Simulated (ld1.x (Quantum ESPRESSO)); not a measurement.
**An RRKJ potential for Ni, from input to tests**

Do these settings give a usable potential? It is generated, then checked for transferability, scattering, ghosts and hardness.

The numbers are computed with ld1.x (Quantum ESPRESSO) 7.5 (PBEsol, scalar-relativistic, spin-unpolarised reference atom).

### 1 The atom and the settings

Typed settings, in words:

| Quantity | Value |
| --- | --- |
| element | nickel (Ni, Z = 28) |
| type | norm-conserving RRKJ (Kleinman–Bylander form) |
| frozen core | [Ar] |
| valence charge | 10 |
| reference configuration | 3d8 4s2 4p0 |
| partial waves | 4s (bound): rc 2.50 bohr; 4p (bound, empty): rc 2.75 bohr; 3d (bound): rc 0.75 bohr |
| local potential | the d channel |
| core correction | not asked for |

An earlier all-electron run gives the scale for the radii.

All-electron outer shells of the reference configuration (PBEsol, scalar-relativistic, ld1.x):

```
shell  level (eV)  outermost node (bohr)  outermost maximum (bohr)
   3s     -110.78                   0.30                      0.64
   3p      -71.25                   0.27                      0.65
   3d       -8.90                      –                      0.63
   4s       -5.66                   0.92                      2.24
   4p       -1.19                   1.00                      3.14
```

### 2 The generation run

Ni.in

```
 &input
   title='Ni', zed=28., rel=1, dft='PBESOL', iswitch=3,
   config='[Ar] 3d8 4s2 4p0',
   nld=3, rlderiv=3.00, eminld=-3.0, emaxld=5.0, deld=0.02
 /
 &inputp
   pseudotype=2, tm=.false., rho0=0.005, lloc=2,
   nlcc=.false.,
   file_pseudopw='Ni.UPF', file_wfcaegen='ae.wfc', file_wfcncgen='nc.wfc', file_beta='beta', file_chi='chi'
 /
3
4S  1  0   2.00   0.00  2.50  2.50  0.0
4P  2  1   0.00   0.00  2.75  2.75  0.0
3D  3  2   8.00   0.00  0.75  0.75  0.0
 &test
   configts(1)='3d8 4s2 4p0'
 /
```

Started as:

```
$ ld1.x < Ni.in > Ni.out
```

Output in Ni.out (without the banner and most projector matrices):

```text
     Program LD1 v.7.5
     --------------------------- All-electron run ----------------------------

     Ni
     scalar relativistic calculation

     atomic number is 28.00
     dft =PBESOL   lsd =0 sic =0 latt =0  beta=0.20 tr2=1.0E-14
     Exchange-correlation= PBESOL
                           (   1   4  10   8   0   0   0)
     mesh =1195 r(mesh) =  98.77016 a.u. xmin = -7.00 dx = 0.01250
     1 Ry =  13.60569312 eV, c = 137.03599908

     n l     nl                  e(Ry)          e(Ha)          e(eV)
     1 0     1S 1( 2.00)      -603.0081      -301.5041     -8204.3437
     2 0     2S 1( 2.00)       -72.0919       -36.0459      -980.8602
     2 1     2P 1( 6.00)       -62.0452       -31.0226      -844.1684
     3 0     3S 1( 2.00)        -8.1420        -4.0710      -110.7772
     3 1     3P 1( 6.00)        -5.2371        -2.6186       -71.2545
     3 2     3D 1( 8.00)        -0.6542        -0.3271        -8.9004
     4 0     4S 1( 2.00)        -0.4162        -0.2081        -5.6621
     4 1     4P 1( 0.00)        -0.0876        -0.0438        -1.1922

     final scf error:  5.0E-15 reached in  39 iterations

     Etot =   -3038.473244 Ry,   -1519.236622 Ha,  -41340.534516 eV

     Ekin =    3080.334450 Ry,    1540.167225 Ha,   41910.085242 eV
     Encl =   -7295.645835 Ry,   -3647.822917 Ha,  -99262.318363 eV
     Eh   =    1300.641018 Ry,     650.320509 Ha,   17696.122551 eV
     Exc  =    -123.802877 Ry,     -61.901438 Ha,   -1684.423945 eV

     normalization and overlap integrals

     s(1S/1S) =  1.000000  <r> =   0.0541  <r2> =    0.0039  r(max) =   0.0353
     s(2S/2S) =  1.000000  <r> =   0.2451  <r2> =    0.0709  r(max) =   0.2055
     s(2P/2P) =  1.000000  <r> =   0.2154  <r2> =    0.0570  r(max) =   0.1641
     s(3S/3S) =  1.000000  <r> =   0.7406  <r2> =    0.6339  r(max) =   0.6410
     s(3P/3P) =  1.000000  <r> =   0.7790  <r2> =    0.7171  r(max) =   0.6491
     s(3D/3D) =  1.000000  <r> =   1.0113  <r2> =    1.3894  r(max) =   0.6252
     s(4S/4S) =  1.000000  <r> =   2.7945  <r2> =    9.1358  r(max) =   2.2374
     s(4P/4P) =  1.000000  <r> =   4.3319  <r2> =   22.9842  r(max) =   3.1355

     ------------------------ End of All-electron run ------------------------

     --------------------- Generating NC pseudopotential ---------------------

      Generating local pot.: lloc=2, matching radius rcloc =   0.7500

      Wfc   4S  rcut= 2.504  Estimated cut-off energy=        7.31 Ry
      Using 4 Bessel functions for this wfc, rho(0) = 0.005
      This function has    0 nodes for 0 < r <    2.504

      Wfc   4P  rcut= 2.767  Estimated cut-off energy=       22.51 Ry
      This function has    0 nodes for 0 < r <    2.767

     ------------------- End of pseudopotential generation -------------------

     [... the all-electron block is printed once more ...]


     Computing logarithmic derivative in   3.00136
     Message from routine run_pseudo:
     Warning: convergence not achieved
     Computing logarithmic derivative in   3.00136
     Computing the partial wave expansion
     R is outside the sphere for l=    0 j= 0.00
     R is outside the sphere for l=    1 j= 0.00
       no projector for channel:   2

     ---------------------- Testing the pseudopotential ----------------------

     Ni
     scalar relativistic calculation

     atomic number is 28.00   valence charge is 10.00
     dft =PBESOL   lsd =0 sic =0 latt =0  beta=0.20 tr2=1.0E-14
     mesh =1195 r(mesh) =  98.77016 xmin = -7.00 dx = 0.01250

     n l     nl             e AE (Ry)        e PS (Ry)    De AE-PS (Ry)
     3 2     3D   1( 8.00)       -0.65417       -0.65407       -0.00010
     1 0     4S   1( 2.00)       -0.41616       -0.41616        0.00000
     2 1     4P   1( 0.00)       -0.08762       -0.08762        0.00000

     eps = 6.4E-12  iter =201

     Etot =   -3038.473244 Ry,   -1519.236622 Ha,  -41340.534516 eV
     Etotps =   -76.376673 Ry,     -38.188336 Ha,   -1039.157574 eV

     Ekin =     137.089371 Ry,      68.544686 Ha,    1865.195918 eV
     Encl =    -276.236789 Ry,    -138.118394 Ha,   -3758.392976 eV
     Ehrt =      74.133047 Ry,      37.066524 Ha,    1008.631491 eV
     Ecxc =     -12.461464 Ry,      -6.230732 Ha,    -169.546860 eV
     Epseu=       1.099161 Ry,       0.549581 Ha,      14.954854 eV

     ---------------------- End of pseudopotential test ----------------------
```

It took 4.2 s on 1 thread of Intel Xeon Platinum 8488C, shared host. (Generation and the later configuration tests together.)

All-electron and pseudo partial waves u(r) = r·R(r), from the program's wave files:

```csv
r (bohr),3d AE,3d PS
0.138,0.1848,0.1015
0.275,0.5707,0.5169
0.413,0.8479,0.8798
0.550,0.9664,0.9804
0.688,0.9745,0.9746
0.825,0.9235,0.9235
0.963,0.8467,0.8467
1.100,0.7631,0.7631
1.238,0.6806,0.6806
1.375,0.6044,0.6044
1.513,0.5349,0.5349
1.650,0.4734,0.4734
1.788,0.4185,0.4185
1.925,0.3705,0.3705
2.062,0.3282,0.3282
2.200,0.2907,0.2907
2.338,0.2576,0.2576
2.475,0.2286,0.2286
2.613,0.2029,0.2029
2.750,0.1803,0.1803
2.888,0.1601,0.1601
3.025,0.1423,0.1423
3.162,0.1266,0.1266
3.300,0.1125,0.1125
3.438,0.1000,0.1000
3.575,0.0889,0.0889
```

### 3 Testing the new file in other configurations

Ni.test.in

```
 &input
   title='Ni', zed=28., rel=1, dft='PBESOL', iswitch=2,
   config='[Ar] 3d8 4s2 4p0'
 /
 &test
   file_pseudo='Ni.UPF', nconf=8,
   configts(1)='3d8 4s2 4p0',
   configts(2)='3d8 4s1 4p0',
   configts(3)='3d8 4s0 4p0',
   configts(4)='3d7 4s0 4p0',
   configts(5)='3d9 4s0 4p0',
   configts(6)='3d7 4s2 4p1',
   configts(7)='3d6 4s0 4p0',
   configts(8)='3d7 4s2 4p0'
 /
```

Started as:

```
$ ld1.x < Ni.test.in > Ni.test.out
```

Ni.test.out, the pseudopotential blocks, each with the warnings that came before it:

```text
     Warning: convergence not achieved
     ---------------------- Testing the pseudopotential ----------------------

     Ni
     scalar relativistic calculation

     atomic number is 28.00   valence charge is 10.00
     dft =PBESOL   lsd =0 sic =0 latt =0  beta=0.20 tr2=1.0E-14
     mesh =1195 r(mesh) =  98.77016 xmin = -7.00 dx = 0.01250

     n l     nl             e AE (Ry)        e PS (Ry)    De AE-PS (Ry)
     3 2     3D   1( 8.00)       -0.65417       -0.65407       -0.00010
     1 0     4S   1( 2.00)       -0.41616       -0.41616        0.00000
     2 1     4P   1( 0.00)       -0.08762       -0.08762        0.00000

     eps = 1.6E-11  iter =201

     Etot =   -3038.473244 Ry,   -1519.236622 Ha,  -41340.534517 eV
     Etotps =   -76.376673 Ry,     -38.188336 Ha,   -1039.157574 eV

     Ekin =     137.089371 Ry,      68.544686 Ha,    1865.195918 eV
     Encl =    -276.236789 Ry,    -138.118394 Ha,   -3758.392976 eV
     Ehrt =      74.133047 Ry,      37.066524 Ha,    1008.631491 eV
     Ecxc =     -12.461464 Ry,      -6.230732 Ha,    -169.546860 eV
     Epseu=       1.099161 Ry,       0.549581 Ha,      14.954854 eV

     ---------------------- End of pseudopotential test ----------------------

     Warning: convergence not achieved
     ---------------------- Testing the pseudopotential ----------------------

     Ni
     [...]
     n l     nl             e AE (Ry)        e PS (Ry)    De AE-PS (Ry)
     3 2     3D   1( 8.00)       -1.31961       -1.31128       -0.00833  !
     1 0     4S   1( 1.00)       -0.96845       -0.96824       -0.00020
     2 1     4P   1( 0.00)       -0.55314       -0.55287       -0.00027

     eps = 4.5E-10  iter =201

     Etot =   -3037.787020 Ry,   -1518.893510 Ha,  -41331.197968 eV
     Etotps =   -75.690516 Ry,     -37.845258 Ha,   -1029.821937 eV
     dEtot_ae =       0.686224 Ry
     dEtot_ps =       0.686157 Ry,   Delta E=       0.000067 Ry

     [...]
     ---------------------- End of pseudopotential test ----------------------

     Warning: n=1, l=0 expected 0 nodes, found 1
     Warning: n=2, l=1 expected 0 nodes, found 1
     ---------------------- Testing the pseudopotential ----------------------

     Ni
     [...]
     n l     nl             e AE (Ry)        e PS (Ry)    De AE-PS (Ry)
     3 2     3D   1( 8.00)       -2.08291       -2.07103       -0.01188  !
     1 0     4S   1( 0.00)       -1.57641       -1.57641        0.00000
     2 1     4P   1( 0.00)       -1.08772       -1.30270        0.21498  !

     eps = 2.4E-15  iter = 12

     Etot =   -3036.518386 Ry,   -1518.259193 Ha,  -41313.937317 eV
     Etotps =   -74.421343 Ry,     -37.210671 Ha,   -1012.553949 eV
     dEtot_ae =       1.954858 Ry
     dEtot_ps =       1.955330 Ry,   Delta E=      -0.000472 Ry

     [...]
     ---------------------- End of pseudopotential test ----------------------

     ---------------------- Testing the pseudopotential ----------------------

     Ni
     [...]
     n l     nl             e AE (Ry)        e PS (Ry)    De AE-PS (Ry)
     3 2     3D   1( 7.00)       -3.45662       -3.46370        0.00708  !
     1 0     4S   1( 0.00)       -2.43992       -2.43992        0.00000
     2 1     4P   1( 0.00)       -1.84973       -1.84973        0.00000

     eps = 3.8E-15  iter = 13

     Etot =   -3033.766837 Ry,   -1516.883419 Ha,  -41276.500594 eV
     Etotps =   -71.674408 Ry,     -35.837204 Ha,    -975.180006 eV
     dEtot_ae =       4.706407 Ry
     dEtot_ps =       4.702265 Ry,   Delta E=       0.004142 Ry

     [...]
     ---------------------- End of pseudopotential test ----------------------

     ---------------------- Testing the pseudopotential ----------------------

     Ni
     [...]
     n l     nl             e AE (Ry)        e PS (Ry)    De AE-PS (Ry)
     3 2     3D   1( 9.00)       -0.95142       -0.94294       -0.00848  !
     1 0     4S   1( 0.00)       -0.83906       -0.84677        0.00771  !
     2 1     4P   1( 0.00)       -0.46406       -0.47046        0.00640  !

     eps = 4.3E-15  iter = 14

     Etot =   -3038.012846 Ry,   -1519.006423 Ha,  -41334.270486 eV
     Etotps =   -75.904434 Ry,     -37.952217 Ha,   -1032.732431 eV
     dEtot_ae =       0.460398 Ry
     dEtot_ps =       0.472239 Ry,   Delta E=      -0.011842 Ry

     [...]
     ---------------------- End of pseudopotential test ----------------------

     BEWARE! Errors in PS-KS equations
     Warning: n=3, l=2 expected 0 nodes, found 1
     ---------------------- Testing the pseudopotential ----------------------

     Ni
     [...]
     n l     nl             e AE (Ry)        e PS (Ry)    De AE-PS (Ry)
     3 2     3D   1( 7.00)       -1.19199       -1.61584        0.42385  !
     1 0     4S   1( 2.00)       -0.59447       -0.59447        0.00000
     2 1     4P   1( 1.00)       -0.19200       -0.19200        0.00000

     eps = 5.5E-25  iter =  6

     Etot =   -3037.695744 Ry,   -1518.847872 Ha,  -41329.956093 eV
     Etotps =   -12.691802 Ry,      -6.345901 Ha,    -172.680767 eV
     dEtot_ae =       0.777500 Ry
     dEtot_ps =      63.684871 Ry,   Delta E=     -62.907371 Ry

     [...]
     ---------------------- End of pseudopotential test ----------------------

     ---------------------- Testing the pseudopotential ----------------------

     Ni
     [...]
     n l     nl             e AE (Ry)        e PS (Ry)    De AE-PS (Ry)
     3 2     3D   1( 6.00)       -5.02992       -5.08707        0.05715  !
     1 0     4S   1( 0.00)       -3.40905       -3.40905        0.00000
     2 1     4P   1( 0.00)       -2.72761       -2.72761        0.00000

     eps = 2.5E-15  iter = 12

     Etot =   -3029.539189 Ry,   -1514.769595 Ha,  -41218.980514 eV
     Etotps =   -67.417095 Ry,     -33.708548 Ha,    -917.256311 eV
     dEtot_ae =       8.934054 Ry
     dEtot_ps =       8.959578 Ry,   Delta E=      -0.025523 Ry

     [...]
     ---------------------- End of pseudopotential test ----------------------

     BEWARE! Errors in PS-KS equations
     ---------------------- Testing the pseudopotential ----------------------

     Ni
     [...]
     n l     nl             e AE (Ry)        e PS (Ry)    De AE-PS (Ry)
     3 2     3D   1( 7.00)       -1.76634       -3.46370        1.69736  !
     1 0     4S   1( 2.00)       -1.10409       -1.10409        0.00000
     2 1     4P   1( 0.00)       -0.64347       -0.64347        0.00000

     eps = 4.7E-15  iter = 29

     Etot =   -3037.286252 Ry,   -1518.643126 Ha,  -41324.384668 eV
     Etotps =   -73.882594 Ry,     -36.941297 Ha,   -1005.223904 eV
     dEtot_ae =       1.186992 Ry
     dEtot_ps =       2.494079 Ry,   Delta E=      -1.307087 Ry

     [...]
     ---------------------- End of pseudopotential test ----------------------
```

2 tests gave no usable energy difference (3d7 4s2 4p1; 3d7 4s2 4p0).

Energies count from the reference configuration 3d8 4s2 4p0; the error is all-electron less pseudo. A star marks tests that logged a warning.

| valence configuration | charge | ΔE all-electron (eV) | error AE − PS (meV) |
| --- | --- | --- | --- |
| 3d8 4s1 4p0 * | +1 | 9.337 | +0.9 |
| 3d8 4s0 4p0 * | +2 | 26.597 | -6.4 |
| 3d7 4s0 4p0 | +3 | 64.034 | +56 |
| 3d9 4s0 4p0 | +1 | 6.264 | -161 |
| 3d6 4s0 4p0 | +4 | 121.554 | -347 |

### 4 Scattering by logarithmic derivatives

Taken from the files of the generation run. The phase is arctan(r·u′/u) with u = r·R, unwrapped, with energies in Ry. A pole is an energy at which the radial function vanishes at the test radius. The pseudo phase is shifted by a multiple of π to meet the all-electron one at the reference energy. Levels narrower than the energy grid can be missing from the poles. The last column is the largest difference on the grid between −1 and +1 Ry.

```tsv
channel	radius (bohr)	reference (Ry)	poles AE	poles PS	window around the reference with phases within 0.05 rad (Ry)	largest difference near zero (rad)
s	3.00	-0.42	0.47	0.23, 0.66	below 0.2	3.104
p	3.00	-0.09	1.32	1.28	below 2.4	0.005
d	3.00	-0.65	-0.61, 2.88	-0.61, 2.89	the whole range	0.002
```

Phases (rad) along the scan:

```
E (Ry)    s AE    s PS    d AE    d PS
 -3.00   1.352   1.351   1.384   1.384
 -2.52   1.323   1.323   1.368   1.368
 -2.04   1.280   1.279   1.346   1.346
 -1.56   1.201   1.200   1.315   1.315
 -1.08   1.006   1.002   1.253   1.253
 -0.60   0.020   0.016  -1.618  -1.617
 -0.12  -1.282  -1.290  -1.923  -1.923
  0.36  -1.540  -4.401  -2.113  -2.113
  0.84  -1.652  -4.755  -2.664  -2.662
  1.32  -1.740  -4.842  -3.933  -3.930
  1.80  -1.851  -4.930  -4.433  -4.432
  2.28  -2.063  -5.064  -4.604  -4.603
  2.76  -2.761  -5.382  -4.694  -4.694
  3.24  -3.998  -6.450  -4.761  -4.760
  3.72  -4.391  -7.335  -4.825  -4.824
  4.20  -4.532  -7.588  -4.908  -4.905
  4.68  -4.605  -7.696  -5.064  -5.056
```

### 5 Cutoff and ghost test in a Bessel basis

A separate test, outside the generator: the pseudo-atom's Hamiltonian at the reference potential is diagonalised in spherical Bessel functions j_l(qr) that vanish at 20 bohr, with q² up to the cutoff.

All-electron valence levels (Ry): 4s -0.4162, 4p -0.0876, 3d -0.6542. The lowest levels of each channel (Ry) by cutoff; the last column sums, over occupied levels, occupation times the distance from the level at 400 Ry. A positive value at high cutoff is not a bound level.

| cutoff (Ry) | s #1 | s #2 | p #1 | p #2 | d #1 | f #1 | Σ f·Δε (mRy) |
| --- | --- | --- | --- | --- | --- | --- | --- |
| 8 | -1.9503 | -0.4100 | -0.0866 | 0.0496 | 0.0636 | 0.1135 | 5752.2 |
| 18 | -15.1760 | -0.4147 | -0.0876 | 0.0495 | 0.0633 | 0.1135 | 5739.7 |
| 35 | -28.8208 | -0.4162 | -4.9576 | -0.0876 | 0.0626 | 0.1135 | 5731.6 |
| 55 | -37.9793 | -0.4162 | -10.4806 | -0.0876 | 0.0610 | 0.1135 | 5719.0 |
| 90 | -44.3806 | -0.4162 | -16.8917 | -0.0876 | 0.0040 | 0.1135 | 5263.0 |
| 140 | -46.8524 | -0.4162 | -20.7532 | -0.0876 | -0.3412 | 0.1135 | 2501.4 |
| 230 | -47.3138 | -0.4162 | -22.0158 | -0.0876 | -0.6250 | 0.1135 | 230.8 |
| 400 | -47.3225 | -0.4162 | -22.0598 | -0.0876 | -0.6538 | 0.1135 | 0.0 |

The sum stays within 10 mRy only somewhere over 300 Ry and within 1 mRy only somewhere over 300 Ry. The sum leaves out empty levels, which can need more. Ghost test: ghost states, bound below the all-electron valence or empty levels of the same l: s at -643.9 eV, p at -300.1 eV.

### 6 What came out

```
                                                quantity                                         value
               cutoffs for 10 and 1 mRy, occupied levels                   over 300 Ry and over 300 Ry
                                            bound ghosts              s at -643.86 eV, p at -300.14 eV
                            largest test error (AE − PS)  -347 meV, for 3d6 4s0 4p0 (2 tests unsolved)
largest phase difference near zero energy, channels read                                     3.104 rad
```

What this shows: It has a bound ghost (s, p), a state that the atom doesn't have, and that rules the file out. By total energies transferability is fair for so large an energy: the largest error is 347 meV on 121.6 eV, for 3d6 4s0 4p0. That test lies far up in energy; among those under 40 eV, nearer to bonding, the largest error is 161 meV. Of the tests 2 gave no usable energy difference, which is a warning in itself. It counts as very hard, with over 300 Ry needed at the looser tolerance. The slowest occupied level is 3d: taken alone it needs over 300 Ry to come within 1 mRy, against 21 Ry for 4s. Of the channels read, s scatters worst near zero energy, by up to 3.10 rad. A step near π is an extra or missing state, not a misfit of shape. These are tests on the free atom; a crystal test is still owed.
